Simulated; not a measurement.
# Cu (hcp): from the first guess to the electronic structure, part 2 of 2

What volume does Cu (hcp) take, and is it a metal or an insulator at this level? The pressure is brought towards zero step by step, and the electronic structure follows. The run doesn't test whether this is the element's stable form.

unnamed code; DFT HSE06, scalar-relativistic, plane waves, PAW (the target; the first runs use scalar-relativistic PBE).

## Step 6: The electronic structure

This is Cu in the hcp structure; at room conditions it is fcc.

Contents of input.yaml:

```yaml
crystal:
  lattice:
    - [2.5775201314, 0.0, 0.0]
    - [-1.2887600657, 2.2321979125, 0.0]
    - [0.0, 0.0, 4.1815087122]
  atoms:
    - { symbol: Cu, position: [0.3333333333, 0.6666666667, 0.75] }
    - { symbol: Cu, position: [0.6666666667, 0.3333333333, 0.25] }
basis:
  ecutwfc: 420
  ecutrho_ratio: 4
kpoints:
  mp_grid: { grid: [10, 10, 6] }
  band_path:
    path:
      - [[0.0, 0.0, 0.0], [0.5, 0.0, 0.0], [0.33333333, 0.33333333, 0.0], [0.0, 0.0, 0.0], [0.0, 0.0, 0.5], [0.5, 0.0, 0.5], [0.33333333, 0.33333333, 0.5], [0.0, 0.0, 0.5]]
      - [[0.5, 0.0, 0.5], [0.5, 0.0, 0.0]]
      - [[0.33333333, 0.33333333, 0.5], [0.33333333, 0.33333333, 0.0]]
    npoints: 4
hamiltonian:
  xc: hse06
scf:
  occupations: { method: gaussian, width: 0.05 }
  n_extra_bands: 8
output:
  forces: true
  stress: true
  eigenvalues: true
  populations: true
  dos: { projected: true, de: 0.02 }
  bader: false
```

Log:

```text
Warning: output.stress: scf.convergence.dr2_threshold = 1e-7 eV (the SCF's general default) is looser than the 2e-10 eV advised for a printed stress (1e-10 eV for each atom of the cell: 2). What an SCF threshold leaves in a stress goes as its square root, and in the free energy as the threshold itself, and one threshold admits the most on a small cell: of the crystals measured, under no hybrid functional and no lock of the moments, on runs that ended without the residual-converged pass, on stresses that held no estimate of that error, the worst erred by over 100 MPa in a component at 1e-7 eV an atom and by under 5 at 1e-10. Set scf.convergence.dr2_threshold to 2e-10 eV or tighter. The threshold is an SCF's pass mark: one that does not reach it within its budget of iterations ends unconverged, or closes short of it on a stop that the run arms, and scf.convergence.dr2_threshold's page says what that costs each kind of run
Warning: output.stress: scf.exx.energy_threshold = 1e-6 eV is looser than the 2e-8 eV advised for a stress under a hybrid functional (1e-8 eV for each atom of the cell: 2). Every SCF of the exchange loop can meet its threshold on dr2 while the loop round them stops early: no threshold on dr2 bounds what that leaves in the stress. Set scf.exx.energy_threshold to 2e-8 eV or tighter. The threshold is the loop's pass mark: a loop that does not reach it within its budget of cycles ends unconverged, and scf.exx.energy_threshold's page has the law
Warning: RAYON_NUM_THREADS=4 ignored (pool sized by the plan → 4); use --threads N
scf.n_extra_bands = 8 over 19 filled bands (N_el = 38.0): the run solves 27 bands
Engine: dft, aarch64-unknown-linux-gnu
Pseudopotentials: kind: paw
Pseudopotential: Cu, paw, valence charge 19, recommended cutoff 420 eV (normal), Cu.paw
Functional definition: HSE06
  parameter a = 0.25
  parameter omega = 0.11/bohr
  exchange = pbe_x - a*pbe_x_sr(omega) + a*exact_x_sr(omega)
  correlation = pbe_c
Crystal: 2 atoms, lattice volume = 24.058 Å³
Basis set: ecut = 420 eV, 463 PW (Γ), exchange–correlation on 36×36×60 points (8 copies of the dense FFT grid, shifted against one another)
Bands: 27, of which v1, the nominal top of the filled ones, is band 19 counted from 1 (18 counted from 0)
Symmetry: 24 space group operations
Space group: P63/mmc (ITA 194), of the structure as read, at distance tolerance 2.9e-5 Å
k-points: 56 of 600
Non-local potential: Cu, projectors of the file, l = 0: 3, l = 1: 2, l = 2: 3, l = 3: 1
PAW form: soft (Blöchl's): semilocal exchange-correlation on the pseudo side does not see the compensation charge
PAW frozen core: Cu, regenerated for the run's functional, and the local potential with it (the file was generated under x = pbe(κ = 0.804, μ = 0.2195149727645171), c = pbe(β = 0.06672455060314922))
PAW one-centre angular grid: Cu, 590 points (default); XC on 64 Gauss nodes
Initial density: superposition of atomic densities (neutral atoms: chi_scale 0, normalization atom), corrected by the library's trained network
Initial wavefunctions: pseudopotential atomic-orbital guess
Functional: x = pbe(κ = 0.804, μ = 0.2195149727645171), c = pbe(β = 0.06672455060314922), warm-up for x = pbe(κ = 0.804, μ = 0.2195149727645171) + 0.25 (exact − pbe) at short range (hse, ω = 0.20786987370883472 Å⁻¹), c = pbe(β = 0.06672455060314922); HSE06 as pw.x's `hse` composes it (authors' and Libxc's form: `xc: wpbeh`)
SCF iter   1: F=—  HF=-13250.315774 eV  |F-HF|=—  |Δ(HF+E_count)|=         —  Δρ=1.71e-3  dr2=2.71e-4  ethr=1.77e-3  ⟨swp⟩=9.0  Hψ=6816  notcnv=0
preconditioner: auto → none  [metal: Δε(μ)=0.042 eV  Ē_g=15.613 eV  σ=0.050 eV  W_gap=0.44  n_scr=8 (ndim 8)  ℏωp=35.5 eV  f_vac=0.000  D(μ)=1.30/eV (n_scr^D=10)  sad-step TF]
SCF iter   2: F=—  HF=-13250.315889 eV  |F-HF|=—  |Δ(HF+E_count)|=   1.14e-4  Δρ=9.15e-4  dr2=9.41e-5  ethr=7.13e-7  ⟨swp⟩=3.7  Hψ=3661  notcnv=0  defer=6
iter 3 solved again at ethr=2.44e-8 eV; its pass at ethr=2.48e-7 eV (dr2=9.29e-6 eV) is discarded
SCF iter   3: F=—  HF=-13250.315940 eV  |F-HF|=—  |Δ(HF+E_count)|=   5.17e-5  Δρ=3.27e-4  dr2=9.35e-6  ethr=2.44e-8  ⟨swp⟩=2.3  Hψ=5247  notcnv=0  defer=1
SCF iter   4: F=—  HF=-13250.315951 eV  |F-HF|=—  |Δ(HF+E_count)|=   1.02e-5  Δρ=2.27e-5  dr2=3.04e-8  ethr=2.44e-8  ⟨swp⟩=3.0  Hψ=2941  notcnv=0  defer=1
SCF iter   5: F=—  HF=-13250.315951 eV  |F-HF|=—  |Δ(HF+E_count)|=   9.08e-8  Δρ=2.70e-6  dr2=5.18e-10  ethr=8.01e-11  ⟨swp⟩=4.0  Hψ=4300  notcnv=0  defer=1
SCF iter   6: F=-13250.315951 eV  HF=-13250.315951 eV  |F-HF|=1.64e-11  |Δ(HF+E_count)|=  1.07e-10  Δρ=3.86e-7  dr2=9.26e-12  ethr=1.36e-12  ⟨swp⟩=3.0  Hψ=2982  notcnv=0  defer=1
SCF 1 converged in 6 iterations: F = -13250.315951 eV  dr2 = 9.26e-12
Initial density: handed on by an earlier stage of this run
Initial wavefunctions: those handed on with the density
Functional: x = pbe(κ = 0.804, μ = 0.2195149727645171) + 0.25 (exact − pbe) at short range (hse, ω = 0.20786987370883472 Å⁻¹), c = pbe(β = 0.06672455060314922); HSE06 as pw.x's `hse` composes it (authors' and Libxc's form: `xc: wpbeh`)
Exchange kernel: α = 0.2500, screened, ω = 0.2079 Å⁻¹, Wigner–Seitz truncation, v(0) = 1046.8562 eV·Å³, q-mesh 10×10×6, nearest image of the exchange supercell L = 25.09 Å, pair-density grid 12×12×20, without the augmentation charges, whose exchange is taken in its separable form by FFT convolution over the k-point mesh (sized by the pseudopotential files, 15×15×30 at the most), smooth part of the exact exchange by density-matrix convolution
Frozen-core exchange: fock
iter 1 solved again at ethr=2.15e-3 eV; its pass at ethr=1.00e-1 eV (dr2=8.18e-1 eV) is discarded
SCF iter   1: F=—  HF=-13248.481260 eV  |F-HF|=—  |Δ(HF+E_count)|=         —  Δρ=7.83e-2  dr2=9.39e-1  ethr=2.15e-3  ⟨swp⟩=2.0  Hψ=6049  notcnv=0
preconditioner: auto → none  [metal: Δε(μ)=0.025 eV  Ē_g=18.515 eV  σ=0.050 eV  W_gap=0.26  n_scr=8 (ndim 8)  ℏωp=35.5 eV  f_vac=0.000  D(μ)=0.98/eV (n_scr^D=2)]
SCF iter   2: F=—  HF=-13248.486170 eV  |F-HF|=—  |Δ(HF+E_count)|=   4.91e-3  Δρ=6.46e-2  dr2=6.08e-1  ethr=2.15e-3  ⟨swp⟩=3.3  Hψ=4105  notcnv=0
SCF iter   3: F=—  HF=-13248.289381 eV  |F-HF|=—  |Δ(HF+E_count)|=   1.97e-1  Δρ=1.25e-2  dr2=3.05e-2  ethr=1.38e-3  ⟨swp⟩=3.0  Hψ=3603  notcnv=0
SCF iter   4: F=—  HF=-13248.284974 eV  |F-HF|=—  |Δ(HF+E_count)|=   4.41e-3  Δρ=1.32e-3  dr2=4.96e-3  ethr=6.31e-5  ⟨swp⟩=2.4  Hψ=3045  notcnv=0
SCF iter   5: F=—  HF=-13248.310605 eV  |F-HF|=—  |Δ(HF+E_count)|=   2.56e-2  Δρ=6.70e-3  dr2=6.67e-3  ethr=6.86e-7  ⟨swp⟩=3.9  Hψ=3917  notcnv=0
SCF iter   6: F=—  HF=-13248.309191 eV  |F-HF|=—  |Δ(HF+E_count)|=   1.41e-3  Δρ=7.12e-4  dr2=1.74e-4  ethr=6.86e-7  ⟨swp⟩=4.0  Hψ=4285  notcnv=0
SCF iter   7: F=—  HF=-13248.309567 eV  |F-HF|=—  |Δ(HF+E_count)|=   3.76e-4  Δρ=1.13e-3  dr2=1.97e-4  ethr=2.03e-7  ⟨swp⟩=2.3  Hψ=2614  notcnv=0  defer=2
SCF iter   8: F=-13248.309523 eV  HF=-13248.309524 eV  |F-HF|=6.03e-7  |Δ(HF+E_count)|=   4.34e-5  Δρ=5.88e-5  dr2=7.18e-7  ethr=2.03e-7  ⟨swp⟩=3.0  Hψ=3142  notcnv=0
SCF 2 stopped early in 8 iterations: F = -13248.309523 eV  dr2 = 7.18e-7
hybrid outer 1: dexx = +2.809e-2 eV, tail = 2.11e-4 eV
Exchange kernel: α = 0.2500, screened, ω = 0.2079 Å⁻¹, Wigner–Seitz truncation, v(0) = 1046.8562 eV·Å³, q-mesh 10×10×6, nearest image of the exchange supercell L = 25.09 Å, pair-density grid 12×12×20, without the augmentation charges, whose exchange is taken in its separable form by FFT convolution over the k-point mesh (sized by the pseudopotential files, 15×15×30 at the most), smooth part of the exact exchange by density-matrix convolution
Frozen-core exchange: fock
SCF iter   1: F=—  HF=-13248.310465 eV  |F-HF|=—  |Δ(HF+E_count)|=         —  Δρ=7.86e-5  dr2=9.96e-7  ethr=2.77e-6  ⟨swp⟩=3.3  Hψ=3386  notcnv=0
preconditioner: auto → none  [insulator: Δε(μ)=0.151 eV  Ē_g=18.043 eV  σ=0.050 eV  W_gap=0.91  n_scr=8 (ndim 8)  ℏωp=35.5 eV  f_vac=0.000  D(μ)=0.56/eV (n_scr^D=2)]
SCF iter   2: F=—  HF=-13248.310467 eV  |F-HF|=—  |Δ(HF+E_count)|=   2.38e-6  Δρ=3.01e-5  dr2=5.35e-8  ethr=2.48e-9  ⟨swp⟩=4.0  Hψ=4681  notcnv=0  defer=1
SCF iter   3: F=—  HF=-13248.310467 eV  |F-HF|=—  |Δ(HF+E_count)|=   2.26e-8  Δρ=1.56e-5  dr2=1.22e-8  ethr=1.12e-10  ⟨swp⟩=2.4  Hψ=2808  notcnv=0  defer=1
SCF iter   4: F=-13248.310467 eV  HF=-13248.310467 eV  |F-HF|=1.07e-10  |Δ(HF+E_count)|=   1.19e-8  Δρ=1.67e-6  dr2=4.10e-9  ethr=2.29e-11  ⟨swp⟩=3.0  Hψ=3484  notcnv=0
SCF 3 converged in 4 iterations: F = -13248.310467 eV  dr2 = 4.10e-9
  Residual-converged pass: ⟨swp⟩=3.0  Hψ=2850  notcnv=0  max |occ|·‖R‖ = 2.4e-6 eV (tolerance 2.4e-6 eV)  dr2=4.10e-9  dr2_onsite=8.75e-10  max |Δocc| = 4.3e-13
hybrid outer 2: dexx = +1.286e-6 eV, tail = 1.32e-7 eV, Δε = 9.32e-3 eV (about 3.93e-4 eV left of the loop's levels)
Exchange kernel: α = 0.2500, screened, ω = 0.2079 Å⁻¹, Wigner–Seitz truncation, v(0) = 1046.8562 eV·Å³, q-mesh 10×10×6, nearest image of the exchange supercell L = 25.09 Å, pair-density grid 12×12×20, without the augmentation charges, whose exchange is taken in its separable form by FFT convolution over the k-point mesh (sized by the pseudopotential files, 15×15×30 at the most), smooth part of the exact exchange by density-matrix convolution
Frozen-core exchange: fock
SCF iter   1: F=—  HF=-13248.310468 eV  |F-HF|=—  |Δ(HF+E_count)|=         —  Δρ=4.38e-6  dr2=2.89e-9  ethr=1.74e-9  ⟨swp⟩=4.4  Hψ=3273  notcnv=0
preconditioner: auto → none  [insulator: Δε(μ)=0.151 eV  Ē_g=18.042 eV  σ=0.050 eV  W_gap=0.91  n_scr=8 (ndim 8)  ℏωp=35.5 eV  f_vac=0.000  D(μ)=0.56/eV (n_scr^D=2)]
SCF iter   2: F=-13248.310468 eV  HF=-13248.310468 eV  |F-HF|=2.73e-11  |Δ(HF+E_count)|=   1.00e-9  Δρ=9.35e-7  dr2=1.53e-10  ethr=7.09e-12  ⟨swp⟩=4.0  Hψ=3723  notcnv=0
SCF 4 converged in 2 iterations: F = -13248.310468 eV  dr2 = 1.53e-10
  Residual-converged pass: ⟨swp⟩=2.0  Hψ=2372  notcnv=0  max |occ|·‖R‖ = 2.4e-6 eV (tolerance 2.4e-6 eV)  dr2=1.55e-10  dr2_onsite=1.17e-10  max |Δocc| = 9.3e-14
hybrid outer 3: dexx = +5.312e-10 eV, tail = 5.68e-10 eV, Δε = 1.65e-4 eV (about 2.70e-5 eV left of the loop's levels), ΔF = 1.39e-17 eV/Å (tail 7.16e-18)
NSCF: frozen V_eff on 39 k-points
hybrid SCF converged: 3 outer / 14 inner (+6 warm-up), last move |dexx| = 5.31e-10 eV, tail = 5.68e-10 eV
Stability not checked: this state was not tested for a lower state beside it, because the functional holds exact exchange (a hybrid, or Hartree-Fock), whose exchange loop this test does not read (fock_operator; see scf.lower_state_search)
Free energy (F): -13248.310468 eV
Frozen-core exchange: fock
Harris-Foulkes:  -13248.310468 eV  (|F-HF|=2.73e-11)
Internal energy: -13248.309773 eV  (E = F + TS)
E sigma→0 (E₀):  -13248.310120 eV
Entropy (-TS):   -0.000695 eV (-0.348 meV/atom)
Fermi energy:    15.920178 eV
--- Per-component energies (eV) ---
  E_band       = -845.161541
  E_kinetic    = 601.834922
  E_local      = -8222.233752  (includes V_loc(G=0)·N_el)
  E_nonlocal   = 803.448073
  E_hartree    = 3643.162709
  E_xc         = -142.524819
  E_vxc        = -182.174242  (∫ρ·V_xc dr)
  E_exx        = -217.826815  (= α·E_x^exact, valence–valence)
  E_paw        = -3161.352712  (= ΣΔE_a)
  E_vpaw       = -696.707755  (= ΣTr[D̂ρ^β])
  E_aug_tail   = 0.000521  (compensation charges beyond the density's cutoff)
  E_ewald      = -6552.367367
  E_core_change = -0.450532  (= ΣΔE_core)
  E_smearing   = -0.000695  (= −TS)
  E_closure    = 0.000000  (closes the sum)
  Σ components = -13248.310468   (vs F -13248.310468, Δ=0.00e0)
--- Forces (eV/Å), atoms counted from 1 ---
  atom   1  Cu    -0.00000000    -0.00000000     0.00000000
  atom   2  Cu     0.00000000     0.00000000     0.00000000
  max |Σ_I F_I| component: 2.31e-18 eV/Å
--- Stress (GPa, compression-positive) ---
        0.089057      -0.000000       0.000000
       -0.000000       0.089057       0.000000
        0.000000       0.000000       0.081380
  P = ⅓ Tr σ = 0.0865 GPa (0.865 kbar)
--- Band table (eV; the first three rows and the last of 56) ---
  k-point 0: bands = ["-102.2928", "-102.2773", "-58.1493", "-58.0506", "-58.0506", "-58.0284", "-58.0284", "-58.0267", "5.8754", "9.7806", "11.7265", "11.7630", "11.7630", "11.9772", "11.9772", "12.2347", "12.2347", "13.1297", "13.1297", "15.2412", "20.5670", "38.3022", "38.9668", "38.9668", "40.6042", "40.6042", "41.0312"]
  k-point 1: bands = ["-102.2918", "-102.2784", "-58.1408", "-58.0491", "-58.0491", "-58.0349", "-58.0299", "-58.0299", "6.1604", "9.7220", "11.6797", "11.7120", "11.7120", "11.9267", "11.9267", "12.3592", "12.3592", "13.1046", "13.1046", "13.9556", "22.3535", "38.2167", "38.6118", "39.2235", "39.2235", "40.6145", "40.7170"]
  k-point 2: bands = ["-102.2890", "-102.2813", "-58.1180", "-58.0569", "-58.0449", "-58.0449", "-58.0338", "-58.0338", "6.9865", "9.3189", "11.5809", "11.6689", "11.6689", "11.8119", "11.8119", "12.2536", "12.6036", "12.6036", "13.0142", "13.0142", "25.7986", "34.0897", "38.5556", "39.7704", "39.9455", "39.9455", "40.9724"]
  k-point 55: bands = ["-102.2744", "-102.2744", "-58.1290", "-58.1290", "-58.0992", "-58.0992", "-58.0558", "-58.0558", "10.6817", "10.6817", "11.1271", "11.1271", "11.5767", "11.5767", "12.3152", "12.3152", "13.1939", "13.1939", "19.5756", "19.5756", "23.0485", "23.0485", "24.4366", "24.4366", "36.7855", "36.7855", "39.6854"]
--- Löwdin populations: 2 sites ---
  site symbol       q [e]
     0     Cu     18.8801
     1     Cu     18.8801
  spilling = 0.006311 (of n_electrons = 38.000000)
```

Wall time 3.9 min (4 threads of an Arm CPU, shared host); peak memory 1.6 GiB.

In short: volume 12.029 Å³/atom, pressure 0.09 GPa, no gap.

Levels next to the Fermi level at the named points, in eV from the Fermi level:

| point | filled | empty |
| --- | --- | --- |
| Γ | -2.79 -2.79 -0.68 | 4.65 |
| M | -2.67 -2.59 -0.11 | 1.93 |
| K | -2.89 -2.89 -2.82 | 3.42 4.08 4.08 |
| A | -3.08 -3.08 -3.08 |  |
| L | -2.88 -2.62 -2.62 | 0.86 0.86 5.68 |
| H | -3.61 -2.75 -2.75 | 4.75 4.75 6.28 |

Empty levels over 7.0 eV, where the set of bands solved is no longer complete, are left out.

Bands that cross the Fermi level on the path (counted from 0), with the number of crossings: 18: 5, 19: 4.

The density of states, summed over windows 1 eV wide (Fermi level at zero):

| from | to | total | Cu 3d | Cu 4s |
| --- | --- | --- | --- | --- |
| -7 | -6 | 0.74 | 0.36 | 0.37 |
| -6 | -5 | 3.61 | 3.26 | 0.33 |
| -5 | -4 | 5.63 | 5.48 | 0.11 |
| -4 | -3 | 6.24 | 6.08 | 0.11 |
| -3 | -2 | 4.21 | 4.08 | 0.12 |
| -2 | -1 | 0.48 | 0.24 | 0.20 |
| -1 | 0 | 0.53 | 0.15 | 0.26 |
| 0 | 1 | 0.46 | 0.09 | 0.21 |
| 1 | 2 | 0.45 | 0.05 | 0.18 |
| 2 | 3 | 0.46 | 0.04 | 0.16 |
| 3 | 4 | 0.36 | 0.02 | 0.11 |
| 4 | 5 | 0.24 | 0.01 | 0.05 |
| 5 | 6 | 0.19 | 0.01 | 0.08 |

The projection uses the shells of the potentials' files: it has no valence p orbitals on Cu, so such weight is missing from the shares.

## Step 7: Summary of results

What follows sums up all 2 parts. Changes of volume or cell count from the first structure of part 1.

| quantity | value |
| --- | --- |
| space group | P6_3/mmc (No. 194) |
| conventional cell | a = 2.578 Å, b = 2.578 Å, c = 4.182 Å, α = 90.00°, β = 90.00°, γ = 120.00° |
| volume | 12.029 Å³/atom |
| pressure | 0.09 GPa |
| gap | none (metal) |
| states at the Fermi level | about 0.5 per eV per cell |

Over the 3 runs shown the cell moved from 11.76 to 12.03 Å³/atom, a change of +2.3 %, where the pressure is zero within 0.09 GPa. It comes out metallic. The program warned that the SCF threshold is loose for the stress of this hybrid run. For a metal under a hybrid functional this mesh is coarse.
